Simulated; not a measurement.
# La2S3: from a guess to a relaxed structure, part 2 of 2

The task: take a trial cell of La2S3 to zero force and stress.

DFT PBE, scalar-relativistic, plane waves, PAW. The steps go on from the part before.

## Step 4: Full relaxation

The end of the coarse run is made exact in the group found at a tolerance of 0.06 Å and reduced to its primitive cell.

Input file input.yaml:

```yaml
crystal:
  lattice:
    - [4.5761927784, 0.0, 0.0]
    - [-2.2880963892, 3.9630991987, 0.0]
    - [0.0, 0.0, 15.2720878156]
  atoms:
    - { symbol: La, position: [0.3333333333, 0.6666666667, 0.1242255234] }
    - { symbol: La, position: [0.6666666667, 0.3333333333, 0.6242255234] }
    - { symbol: La, position: [0.3333333333, 0.6666666667, 0.3757744766] }
    - { symbol: La, position: [0.6666666667, 0.3333333333, 0.8757744766] }
    - { symbol: S, position: [0.0, 0.0, 0.25] }
    - { symbol: S, position: [0.0, 0.0, 0.75] }
    - { symbol: S, position: [0.3333333333, 0.6666666667, 0.9318727039] }
    - { symbol: S, position: [0.6666666667, 0.3333333333, 0.4318727039] }
    - { symbol: S, position: [0.3333333333, 0.6666666667, 0.5681272961] }
    - { symbol: S, position: [0.6666666667, 0.3333333333, 0.0681272961] }
basis:
  ecutwfc: 420
kpoints:
  mp_grid: { grid: [6, 6, 2] }
hamiltonian:
  xc: pbe
scf:
  occupations: { method: gaussian, width: 0.02 }
output:
  forces: true
  stress: true
  eigenvalues: true
  write_density: true
  write_potential: true
  elf: true
  volumetric_format: npy
relax:
  adjacent_minimum: "off"
  f_tol: 0.01
  max_steps: 80
  cell: { stress_tol: 0.05 }
```

On the command line:

```console
$ dft run input.yaml --threads 1 --pin off --max-ram 2560MiB --backend cpu --events-out ev --progress --plain --runs-dir out
```

What it wrote:

```text
Warning: RAYON_NUM_THREADS=1 ignored (pool sized by the plan → 1); use --threads N
[... 9 set-up lines as earlier in the session ...]
Crystal: 10 atoms, lattice volume = 276.973 Å³
Basis set: ecut = 420 eV, 5457 PW (Γ), exchange–correlation on 64×64×216 points (8 copies of the dense FFT grid, shifted against one another)
Bands: 50, of which v1, the nominal top of the filled ones, is band 40 counted from 1 (39 counted from 0)
[... 1 set-up line as earlier in the session ...]
Space group: P63/mmc (ITA 194), of the structure as read, at distance tolerance 6.5e-5 Å
k-points: 14 of 72
[... 8 set-up lines as earlier in the session ...]
SCF iter   1: F=—  HF=-30433.611745 eV  |F-HF|=—  |Δ(HF+E_count)|=         —  Δρ=2.99e-3  dr2=1.99e-2  ethr=1.77e-3  ⟨swp⟩=9.3  Hψ=3455  notcnv=0
preconditioner: auto → Resta (q_TF=auto, 2.218 Å⁻¹)  ε∞=4.2  [insulator: Δε(μ)=2.149 eV  Ē_g=10.604 eV  σ=0.020 eV  W_gap=1.00  n_scr=52 (ndim 8)  ℏωp=18.9 eV  f_vac=0.022  D(μ)=0.00/eV (n_scr^D=0)  ε∞_Penn≈4.2]
SCF iter   2: F=—  HF=-30433.606933 eV  |F-HF|=—  |Δ(HF+E_count)|=   4.81e-3  Δρ=1.66e-3  dr2=4.57e-3  ethr=2.48e-5  ⟨swp⟩=3.9  Hψ=1506  notcnv=0  defer=67
SCF iter   3: F=—  HF=-30433.612137 eV  |F-HF|=—  |Δ(HF+E_count)|=   5.20e-3  Δρ=3.25e-4  dr2=3.74e-4  ethr=5.71e-6  ⟨swp⟩=2.7  Hψ=1238  notcnv=0  defer=67
SCF iter   4: F=—  HF=-30433.612549 eV  |F-HF|=—  |Δ(HF+E_count)|=   4.12e-4  Δρ=1.03e-4  dr2=5.35e-5  ethr=4.68e-7  ⟨swp⟩=2.9  Hψ=1213  notcnv=0  defer=67
SCF iter   5: F=—  HF=-30433.612838 eV  |F-HF|=—  |Δ(HF+E_count)|=   2.90e-4  Δρ=4.10e-5  dr2=7.37e-6  ethr=6.69e-8  ⟨swp⟩=2.0  Hψ=1004  notcnv=0  defer=67
SCF iter   6: F=—  HF=-30433.612853 eV  |F-HF|=—  |Δ(HF+E_count)|=   1.46e-5  Δρ=1.06e-5  dr2=4.25e-7  ethr=9.21e-9  ⟨swp⟩=2.4  Hψ=1110  notcnv=0  defer=67
SCF iter   7: F=—  HF=-30433.612853 eV  |F-HF|=—  |Δ(HF+E_count)|=   5.00e-7  Δρ=4.08e-6  dr2=1.03e-7  ethr=1.25e-10  ⟨swp⟩=22.1  Hψ=6315  notcnv=0
SCF iter   8: F=-30433.612853 eV  HF=-30433.612853 eV  |F-HF|=1.52e-9  |Δ(HF+E_count)|=  1.60e-10  Δρ=1.07e-6  dr2=4.15e-9  ethr=1.25e-10  ⟨swp⟩=8.8  Hψ=4403  notcnv=0
SCF 1 converged in 8 iterations: F = -30433.612853 eV  dr2 = 4.15e-9
relax step   1: F+E_penalty+E_count = -30433.61285329 eV  Δ(F+E_penalty+E_count) = +0.000e0 eV  max|allowed force component| = 2.241e-3 eV/Å  Δτ_max = 0.0000 Å  P = +0.077 GPa  Ω = 276.973 Å³  (8 SCF iters, dr2 threshold 1.00e-7 eV, accepted)
Crystal: 10 atoms, lattice volume = 277.626 Å³
[... 2 set-up lines as earlier in the session ...]
iter 1 solved again at ethr=1.99e-7 eV; its pass at ethr=3.10e-3 eV (dr2=1.59e-4 eV) is discarded
SCF iter   1: F=—  HF=-30433.612855 eV  |F-HF|=—  |Δ(HF+E_count)|=         —  Δρ=2.01e-4  dr2=1.55e-4  ethr=1.99e-7  ⟨swp⟩=3.6  Hψ=4424  notcnv=0
preconditioner: auto → Resta (q_TF=auto, 2.217 Å⁻¹)  ε∞=4.2  [insulator: Δε(μ)=2.159 eV  Ē_g=10.600 eV  σ=0.020 eV  W_gap=1.00  n_scr=52 (ndim 8)  ℏωp=18.9 eV  f_vac=0.017  D(μ)=0.00/eV (n_scr^D=0)  ε∞_Penn≈4.2]
SCF iter   2: F=—  HF=-30433.612832 eV  |F-HF|=—  |Δ(HF+E_count)|=   2.31e-5  Δρ=1.07e-4  dr2=3.51e-5  ethr=1.94e-7  ⟨swp⟩=2.3  Hψ=974  notcnv=0
SCF iter   3: F=—  HF=-30433.613046 eV  |F-HF|=—  |Δ(HF+E_count)|=   2.14e-4  Δρ=3.16e-5  dr2=4.24e-6  ethr=4.39e-8  ⟨swp⟩=2.7  Hψ=1196  notcnv=0
SCF iter   4: F=—  HF=-30433.613047 eV  |F-HF|=—  |Δ(HF+E_count)|=   1.40e-6  Δρ=9.13e-6  dr2=4.38e-7  ethr=5.30e-9  ⟨swp⟩=2.1  Hψ=966  notcnv=0
SCF iter   5: F=-30433.613047 eV  HF=-30433.613047 eV  |F-HF|=3.78e-8  |Δ(HF+E_count)|=   4.31e-7  Δρ=2.46e-6  dr2=2.95e-8  ethr=8.13e-11  ⟨swp⟩=18.0  Hψ=6111  notcnv=0
SCF 2 converged in 5 iterations: F = -30433.613047 eV  dr2 = 2.95e-8
relax step   2: F+E_penalty+E_count = -30433.61304742 eV  Δ(F+E_penalty+E_count) = -1.941e-4 eV  max|allowed force component| = 2.019e-2 eV/Å  Δτ_max = 0.0021 Å  P = -0.022 GPa  Ω = 277.626 Å³  energy of the carried Pulay correction = -1.214e-5 eV  (5 SCF iters, dr2 threshold 6.51e-8 eV, accepted)
Crystal: 10 atoms, lattice volume = 277.485 Å³
iter 1 solved again at ethr=1.00e-7 eV; its pass at ethr=3.10e-3 eV (dr2=8.04e-5 eV) is discarded
SCF iter   1: F=—  HF=-30433.612949 eV  |F-HF|=—  |Δ(HF+E_count)|=         —  Δρ=1.20e-4  dr2=7.62e-5  ethr=1.00e-7  ⟨swp⟩=4.2  Hψ=4070  notcnv=0
preconditioner: auto → Resta (q_TF=auto, 2.218 Å⁻¹)  ε∞=4.2  [insulator: Δε(μ)=2.146 eV  Ē_g=10.596 eV  σ=0.020 eV  W_gap=1.00  n_scr=52 (ndim 8)  ℏωp=18.9 eV  f_vac=0.017  D(μ)=0.00/eV (n_scr^D=0)  ε∞_Penn≈4.2]
SCF iter   2: F=—  HF=-30433.612881 eV  |F-HF|=—  |Δ(HF+E_count)|=   6.78e-5  Δρ=5.41e-5  dr2=8.75e-6  ethr=9.52e-8  ⟨swp⟩=2.0  Hψ=957  notcnv=0
SCF iter   3: F=—  HF=-30433.613151 eV  |F-HF|=—  |Δ(HF+E_count)|=   2.70e-4  Δρ=1.57e-5  dr2=5.98e-7  ethr=1.09e-8  ⟨swp⟩=2.1  Hψ=1163  notcnv=0
SCF iter   4: F=—  HF=-30433.613152 eV  |F-HF|=—  |Δ(HF+E_count)|=   2.59e-7  Δρ=3.79e-6  dr2=7.67e-8  ethr=7.47e-10  ⟨swp⟩=2.1  Hψ=1023  notcnv=0
SCF iter   5: F=-30433.613152 eV  HF=-30433.613152 eV  |F-HF|=5.93e-9  |Δ(HF+E_count)|=   4.72e-8  Δρ=1.24e-6  dr2=1.15e-8  ethr=3.18e-11  ⟨swp⟩=15.1  Hψ=5726  notcnv=0
SCF 3 converged in 5 iterations: F = -30433.613152 eV  dr2 = 1.15e-8
relax step   3: F+E_penalty+E_count = -30433.61315159 eV  Δ(F+E_penalty+E_count) = -1.042e-4 eV  max|allowed force component| = 1.839e-3 eV/Å  Δτ_max = 0.0021 Å  P = -0.020 GPa  Ω = 277.485 Å³  energy of the carried Pulay correction = -9.453e-6 eV  (5 SCF iters, dr2 threshold 2.55e-8 eV, accepted)
[... 1 set-up line as earlier in the session ...]
iter 1 solved again at ethr=2.80e-7 eV; its pass at ethr=3.10e-3 eV (dr2=2.24e-4 eV) is discarded
SCF iter   1: F=—  HF=-30433.612942 eV  |F-HF|=—  |Δ(HF+E_count)|=         —  Δρ=1.77e-6  dr2=1.29e-8  ethr=2.80e-7  ⟨swp⟩=5.3  Hψ=5611  notcnv=0
eigensolver tolerance schedule: the retry pair's looser diagonalisation over-reported the residual by 17407.28 of it (diagonalisation noise at an unbounded share of the residual, at the tolerance the schedule requests for it); recorded, not acted on — ethr = c·dr2/N_el stays at c = 1.0e-1
preconditioner: auto → Resta (q_TF=auto, 2.218 Å⁻¹)  ε∞=4.2  [insulator: Δε(μ)=2.148 eV  Ē_g=10.597 eV  σ=0.020 eV  W_gap=1.00  n_scr=52 (ndim 8)  ℏωp=18.9 eV  f_vac=0.016  D(μ)=0.00/eV (n_scr^D=0)  ε∞_Penn≈4.2]
SCF iter   2: F=—  HF=-30433.613159 eV  |F-HF|=—  |Δ(HF+E_count)|=   2.17e-4  Δρ=1.14e-6  dr2=6.12e-9  ethr=1.61e-11  ⟨swp⟩=3.4  Hψ=1867  notcnv=0
SCF iter   3: F=—  HF=-30433.613159 eV  |F-HF|=—  |Δ(HF+E_count)|=   3.89e-9  Δρ=6.20e-7  dr2=2.34e-9  ethr=7.65e-12  ⟨swp⟩=1.9  Hψ=806  notcnv=0
SCF iter   4: F=—  HF=-30433.613159 eV  |F-HF|=—  |Δ(HF+E_count)|=   2.88e-9  Δρ=2.70e-7  dr2=1.19e-10  ethr=2.93e-12  ⟨swp⟩=2.1  Hψ=1053  notcnv=0
SCF iter   5: F=-30433.613159 eV  HF=-30433.613159 eV  |F-HF|=3.64e-12  |Δ(HF+E_count)|=  4.73e-11  Δρ=1.63e-7  dr2=4.40e-11  ethr=1.00e-12  ⟨swp⟩=12.1  Hψ=3811  notcnv=0
SCF 4 converged in 5 iterations: F = -30433.613159 eV  dr2 = 4.40e-11
relax step   4: F+E_penalty+E_count = -30433.61315889 eV  Δ(F+E_penalty+E_count) = -7.302e-6 eV  max|allowed force component| = 1.849e-3 eV/Å  Δτ_max = 0.0000 Å  P = -0.020 GPa  Ω = 277.485 Å³  stress off target by 2.80e-2 GPa  SCF on the basis re-selected at this cell (its energy is not comparable with the rows above)  (5 SCF iters)
basis re-selected at this cell: Δ(F+E_penalty+E_count) = -7.302e-6 eV, ΔP = +0.000 GPa vs the last step (what re-selecting the basis moved, of the pressure what is left beyond the Pulay correction that the steps carried, after the strain that the cell walked since its last selection, with what the two solves' SCF thresholds leave and, on support functions, any second-order correction that the steps lacked; it is no measure of the basis error at this ecutwfc). This SCF's stress stands 2.80e-2 GPa from its target on what of the cell is left free (relax.cell.stress_tol is 5.00e-2 GPa) and its largest allowed force component is 1.85e-3 eV/Å (relax.f_tol is 1.00e-2 eV/Å): within both
SCF converged after 5 iterations
Free energy (F): -30433.613159 eV
Harris-Foulkes:  -30433.613159 eV  (|F-HF|=3.64e-12)
Internal energy: -30433.613159 eV  (E = F + TS)
E sigma→0 (E₀):  -30433.613159 eV
Fermi energy:    8.264116 eV
--- Per-component energies (eV) ---
  E_band       = -239.732117
  E_kinetic    = 1407.979399
  E_local      = -2291.297535  (includes V_loc(G=0)·N_el)
  E_nonlocal   = 556.308150
  E_hartree    = 746.664077
  E_xc         = -1142.391362
  E_vxc        = -1117.639138  (∫ρ·V_xc dr)
  E_paw        = -25271.054346  (= ΣΔE_a)
  E_vpaw       = -288.411136  (= ΣTr[D̂ρ^β])
  E_aug_tail   = 0.000009  (compensation charges beyond the density's cutoff)
  E_ewald      = -4439.821550
  E_smearing   = -0.000000  (= −TS)
  E_closure    = 0.000000  (closes the sum)
  Σ components = -30433.613159   (vs F -30433.613159, Δ=0.00e0)
--- Forces (eV/Å), atoms counted from 1 ---
  atom   1  La     0.00000000    -0.00000000    -0.00130225
  atom   2  La     0.00000000     0.00000000    -0.00130225
  atom   3  La     0.00000000    -0.00000000     0.00130225
  atom   4  La     0.00000000     0.00000000     0.00130225
  atom   5  S      0.00000000    -0.00000000     0.00000000
  atom   6  S      0.00000000     0.00000000    -0.00000000
  atom   7  S     -0.00000000     0.00000000    -0.00184904
  atom   8  S      0.00000000    -0.00000000    -0.00184904
  atom   9  S      0.00000000     0.00000000     0.00184904
  atom  10  S      0.00000000    -0.00000000     0.00184904
  max |Σ_I F_I| component: 1.62e-17 eV/Å
--- Stress (GPa, compression-positive) ---
       -0.027956       0.000000      -0.000000
        0.000000      -0.027956      -0.000000
        0.000000      -0.000000      -0.002726
  P = ⅓ Tr σ = -0.0195 GPa (-0.195 kbar)
--- Band table (eV; the first three rows and the last of 14) ---
  k-point 0: bands = ["-24.4678", "-24.4558", "-24.4431", "-24.4310", "-8.7323", "-8.4354", "-8.3975", "-8.1571", "-8.1571", "-8.1268", "-8.1268", "-8.1229", "-8.1229", "-8.0921", "-8.0921", "-8.0450", "-4.3211", "-3.9964", "-3.9270", "-3.7604", "-3.2755", "-3.1546", "4.2504", "4.3480", "4.4108", "4.4108", "4.6689", "4.6689", "4.9107", "4.9107", "5.1515", "5.2682", "5.2682", "6.0878", "6.2740", "6.4982", "6.4982", "6.5728", "6.5728", "7.1901", "9.4092", "9.6462", "9.7905", "9.7905", "9.9804", "9.9804", "10.0087", "10.0672", "10.0672", "10.1076"]
  k-point 1: bands = ["-24.4632", "-24.4632", "-24.4356", "-24.4356", "-8.6445", "-8.6445", "-8.1610", "-8.1610", "-8.1478", "-8.1478", "-8.1478", "-8.1478", "-8.1017", "-8.1017", "-8.1017", "-8.1017", "-4.2020", "-4.2020", "-3.8035", "-3.8035", "-3.2115", "-3.2115", "4.2796", "4.2796", "4.5034", "4.5034", "4.5034", "4.5034", "5.1228", "5.1228", "5.1228", "5.1228", "5.5029", "5.5029", "6.5395", "6.5395", "6.5395", "6.5395", "6.8518", "6.8518", "9.5522", "9.5522", "9.8461", "9.8461", "9.8461", "9.8461", "10.0277", "10.0277", "10.1594", "10.1594"]
  k-point 2: bands = ["-24.4629", "-24.4523", "-24.4384", "-24.4277", "-8.7085", "-8.4661", "-8.3957", "-8.2898", "-8.2526", "-8.2469", "-8.1766", "-8.1448", "-8.1426", "-8.1415", "-8.1069", "-8.0456", "-4.0892", "-3.8602", "-3.7228", "-3.6385", "-3.3619", "-3.2465", "4.2807", "4.3806", "4.4300", "4.5214", "4.6172", "4.7395", "4.9161", "5.1328", "5.1343", "5.4539", "5.5152", "5.7964", "6.1253", "6.2706", "6.4768", "6.5387", "6.8460", "6.8656", "9.4663", "9.5818", "9.8391", "9.9294", "10.0067", "10.0203", "10.0754", "10.0919", "10.1662", "10.1735"]
  k-point 13: bands = ["-24.4432", "-24.4432", "-24.4191", "-24.4191", "-8.6443", "-8.6443", "-8.6405", "-8.6405", "-8.3626", "-8.3626", "-8.3416", "-8.3416", "-8.2651", "-8.2651", "-8.0970", "-8.0970", "-3.3846", "-3.3846", "-3.3778", "-3.3778", "-3.3747", "-3.3747", "4.5713", "4.5713", "4.5840", "4.5840", "4.6566", "4.6566", "5.4699", "5.4699", "5.6956", "5.6956", "5.8450", "5.8450", "6.1716", "6.1716", "6.1823", "6.1823", "6.5796", "6.5796", "9.5331", "9.5331", "9.8825", "9.8825", "10.0403", "10.0403", "10.1680", "10.1680", "10.2079", "10.2079"]
--- Relaxed structure (3 steps of the walk, 3 accepted, 1 SCFs on fresh bases) ---
  F+E_penalty+E_count = -30433.61315889 eV   max|allowed force component| = 1.849e-3 eV/Å   (the final SCF, on the basis selected at the relaxed cell)
  cell:  # Å, volume = 277.4845 Å³
    - [4.575229257588142, 0.0, 0.0]
    - [-2.287614628794071, 3.962264765209148, 1.5090135842677738e-19]
    - [0.0, 5.815092385626721e-19, 15.306729982574348]
  atoms:
    - { symbol: La, position: [0.33333333333333326, 0.6666666666666665, 0.12422889676229162] }
    - { symbol: La, position: [0.6666666666666665, 0.33333333333333326, 0.6242288967622918] }
    - { symbol: La, position: [0.33333333333333326, 0.6666666666666665, 0.3757711032377084] }
    - { symbol: La, position: [0.6666666666666665, 0.33333333333333326, 0.8757711032377085] }
    - { symbol: S, position: [1.5648180798146291e-34, 0.0, 0.25] }
    - { symbol: S, position: [-1.6851887013388314e-34, -2.407412430484045e-35, 0.75] }
    - { symbol: S, position: [0.33333333333333326, 0.6666666666666665, 0.9320018336207236] }
    - { symbol: S, position: [0.6666666666666665, 0.33333333333333326, 0.4320018336207236] }
    - { symbol: S, position: [0.33333333333333326, 0.6666666666666665, 0.5679981663792764] }
    - { symbol: S, position: [0.6666666666666665, 0.33333333333333326, 0.0679981663792764] }
```

It took 51 s on 1 thread of Arm Neoverse V2, shared host; peak memory 0.55 GiB.

The steps of the relaxation:

```csv
step,E - E(step 1) (eV/cell),largest force component (eV/Å),pressure (GPa),volume (Å³)
1,0.0000,0.0022,0.08,276.97
2,-0.0002,0.0202,-0.02,277.63
3,-0.0003,0.0018,-0.02,277.48
4,-0.0003,0.0018,-0.02,277.48
```

Step 1 is the start. Step 4 repeats the geometry before it on a plane-wave basis chosen anew for that cell, so its energy need not be comparable with the rows above.

|  | before | after | change |
| --- | --- | --- | --- |
| a (Å) | 4.576 | 4.575 | 0.0 % |
| b (Å) | 4.576 | 4.575 | 0.0 % |
| c (Å) | 15.272 | 15.307 | +0.2 % |
| volume (Å³/atom) | 27.70 | 27.75 | +0.2 % |
| shortest distance (Å) | 2.778 | 2.778 | 0.0 % |
| space group (0.01 Å) | P6_3/mmc | P6_3/mmc | same |

Forces and stress were held to the start's 24 operations: a distortion of lower symmetry was not tested.

Density in a lattice plane of the grid's cell (edges 4.58 and 15.31 Å, at 0.333 of the third edge), which holds La and S.

Values in e/Å³, 12 rows by 6 columns:
```
0.15 0.19 0.15 0.80 1.63 0.79
0.08 0.07 0.08 0.78 1.60 0.77
0.12 0.18 0.11 0.05 0.05 0.06
0.08 0.07 0.08 0.78 1.58 0.78
0.15 0.19 0.16 0.80 1.67 0.80
0.07 0.06 0.07 0.24 0.53 0.23
0.15 0.11 0.16 0.90 0.56 0.91
0.08 0.15 0.08 0.07 0.10 0.07
0.12 0.23 0.11 0.03 0.01 0.03
0.08 0.15 0.08 0.07 0.10 0.07
0.15 0.11 0.16 0.89 0.55 0.90
0.07 0.06 0.07 0.23 0.51 0.23
```
Columns run along the first of these edges and rows up along the second, over one cell in 6 and 12 even steps from the bottom left corner. Atoms in the plane (fractional): La at (0.67, 0.62), La at (0.67, 0.88), S at (0.67, 0.43), S at (0.67, 0.07).

ELF in the same plane.

Ten even steps from ' ' (0.01) to '@' (0.85):
```
--%%##....**==  
..**++::@@++##%%
  ..  ::@@++##%%
::====..::****..
**####++..    ::
::====..::##**..
      ::@@++##%%
..**++::@@++##%%
--%%##....++==  
  ::....**@@@@==
--    **@@--**@@
..::..==@@##@@@@
  ::..  ++%%##--
::----..        
**%%%%++      ..
::----..        
  ::..  ++%%##--
..::..==@@##@@@@
--    **@@--**@@
  ::....##@@@@++
```
Columns run along the first of these edges and rows up along the second, over one cell in 8 and 20 even steps from the bottom left corner. Atoms in the plane (fractional): La at (0.67, 0.62), La at (0.67, 0.88), S at (0.67, 0.43), S at (0.67, 0.07).

Both are smooth fields of the valence electrons: close to the nuclei they are not physical.

Outside the cores ELF peaks at 0.88 in the shell around S, 0.8 Å from S.

## Step 5: A run with other settings

Input file input.yaml:

```yaml
crystal:
  lattice:
    - [4.5752292576, 0.0, 0.0]
    - [-2.2876146288, 3.9622647652, 0.0]
    - [0.0, 0.0, 15.3067299826]
  atoms:
    - { symbol: La, position: [0.3333333333, 0.6666666667, 0.1242288968] }
    - { symbol: La, position: [0.6666666667, 0.3333333333, 0.6242288968] }
    - { symbol: La, position: [0.3333333333, 0.6666666667, 0.3757711032] }
    - { symbol: La, position: [0.6666666667, 0.3333333333, 0.8757711032] }
    - { symbol: S, position: [0.0, 0.0, 0.25] }
    - { symbol: S, position: [0.0, 0.0, 0.75] }
    - { symbol: S, position: [0.3333333333, 0.6666666667, 0.9320018336] }
    - { symbol: S, position: [0.6666666667, 0.3333333333, 0.4320018336] }
    - { symbol: S, position: [0.3333333333, 0.6666666667, 0.5679981664] }
    - { symbol: S, position: [0.6666666667, 0.3333333333, 0.0679981664] }
basis:
  ecutwfc: 420
  ecutrho_ratio: 1
kpoints:
  mp_grid: { grid: [6, 6, 2] }
hamiltonian:
  xc: pbe
scf:
  occupations: { method: gaussian, width: 0.02 }
  max_iter: 50
output:
  forces: true
  eigenvalues: true
  stress: true
```

On the command line:

```console
$ dft run input.yaml --threads 1 --pin off --max-ram 2560MiB --backend cpu --events-out ev --progress --plain --runs-dir out
```

What it wrote, cut to the lines that bear on the results:

```text
Warning: basis.ecutrho_ratio = 1 (ecutrho = 420 eV) is below the records' recommended 1680 eV
settings of this run that can trade accuracy for cost: basis.ecutrho_ratio < 4. Do not mix this run's numbers with those of runs without the same settings; the input reference describes each key
Warning: RAYON_NUM_THREADS=1 ignored (pool sized by the plan → 1); use --threads N
[...]
[... 4 set-up lines as earlier in the session ...]
[...]
Crystal: 10 atoms, lattice volume = 277.485 Å³
Basis set: ecut = 420 eV, 5457 PW (Γ), exchange–correlation on 48×48×160 points (8 copies of the dense FFT grid, shifted against one another)
Bands: 50, of which v1, the nominal top of the filled ones, is band 40 counted from 1 (39 counted from 0)
[... 1 set-up line as earlier in the session ...]
[...]
SCF converged after 7 iterations
Free energy (F): -30433.765096 eV
[...]
E sigma→0 (E₀):  -30433.765096 eV
Fermi energy:    8.273837 eV
[...]
--- Forces (eV/Å), atoms counted from 1 ---
  atom   1  La     0.00000000    -0.00000000    -0.00988560
  atom   2  La    -0.00000000     0.00000000    -0.00988560
  atom   3  La     0.00000000    -0.00000000     0.00988560
  atom   4  La    -0.00000000     0.00000000     0.00988560
  atom   5  S     -0.00000000    -0.00000000     0.00000000
  atom   6  S     -0.00000000     0.00000000    -0.00000000
  atom   7  S     -0.00000000     0.00000000    -0.00241072
  atom   8  S      0.00000000    -0.00000000    -0.00241072
[...]
--- Stress (GPa, compression-positive) ---
        0.396156       0.000000      -0.000000
       -0.000000       0.396156      -0.000000
       -0.000000      -0.000000       0.369609
  P = ⅓ Tr σ = 0.3873 GPa (3.873 kbar)
--- Band table (eV; the first three rows and the last of 14) ---
[...]
settings of this run that can trade accuracy for cost: basis.ecutrho_ratio < 4. Do not mix this run's numbers with those of runs without the same settings; the input reference describes each key
```

Run time: 15 s. Hardware: 1 thread of Arm Neoverse V2, shared host; peak memory 0.49 GiB.

## Step 6: Checking the result

The run converged and reported no error, with warnings (cutoff below recommended). Its log warns: «basis.ecutrho_ratio = 1 (ecutrho = 420 eV) is below the records' recommended 1680 eV»

Look at the input: basis.ecutrho_ratio is 1. The density cutoff must be at least four times the energy cutoff of the waves.

The way back: delete basis.ecutrho_ratio (the default then holds).

```tsv
run	ending	energy change	pressure (GPa)	gap (eV)	force (eV/Å)	cycles	time
step 4	converged	0	0.0	2.15	0.00	-	51 s
altered	converged	-15.2 meV/atom	0.4	2.16	0.01	7	15 s
```

Changing the numerical grids moves the energy by -15.2 meV/atom, and the pressure goes from 0.0 to 0.4 GPa. The log warns that the cutoff is under what these potentials recommend, so the shift holds truncation error.

## Step 7: Results

What follows sums up all 2 parts. Changes of volume or cell count from the first structure of part 1.

| quantity | value |
| --- | --- |
| symmetry at the end (tolerance 0.02 Å) | space group P6_3/mmc (No. 194) |
| conventional cell | a = 4.575 Å, b = 4.575 Å, c = 15.307 Å, α = 90.00°, β = 90.00°, γ = 120.00° |
| volume | 27.75 Å³/atom |
| energy over the elements | -2.09 eV/atom |
| gap on the mesh | 2.15 eV |

What this shows: The space group P6_3/mmc (No. 194) is kept, and the volume per atom grows by 15.4 % from the first guess. It lies below the elements, which doesn't yet make it stable: competing phases were not computed in this session. No finished test with a distortion of lower symmetry is shown, so the end may be a saddle point. These runs have no spin-orbit coupling; with La it would split and shift bands.
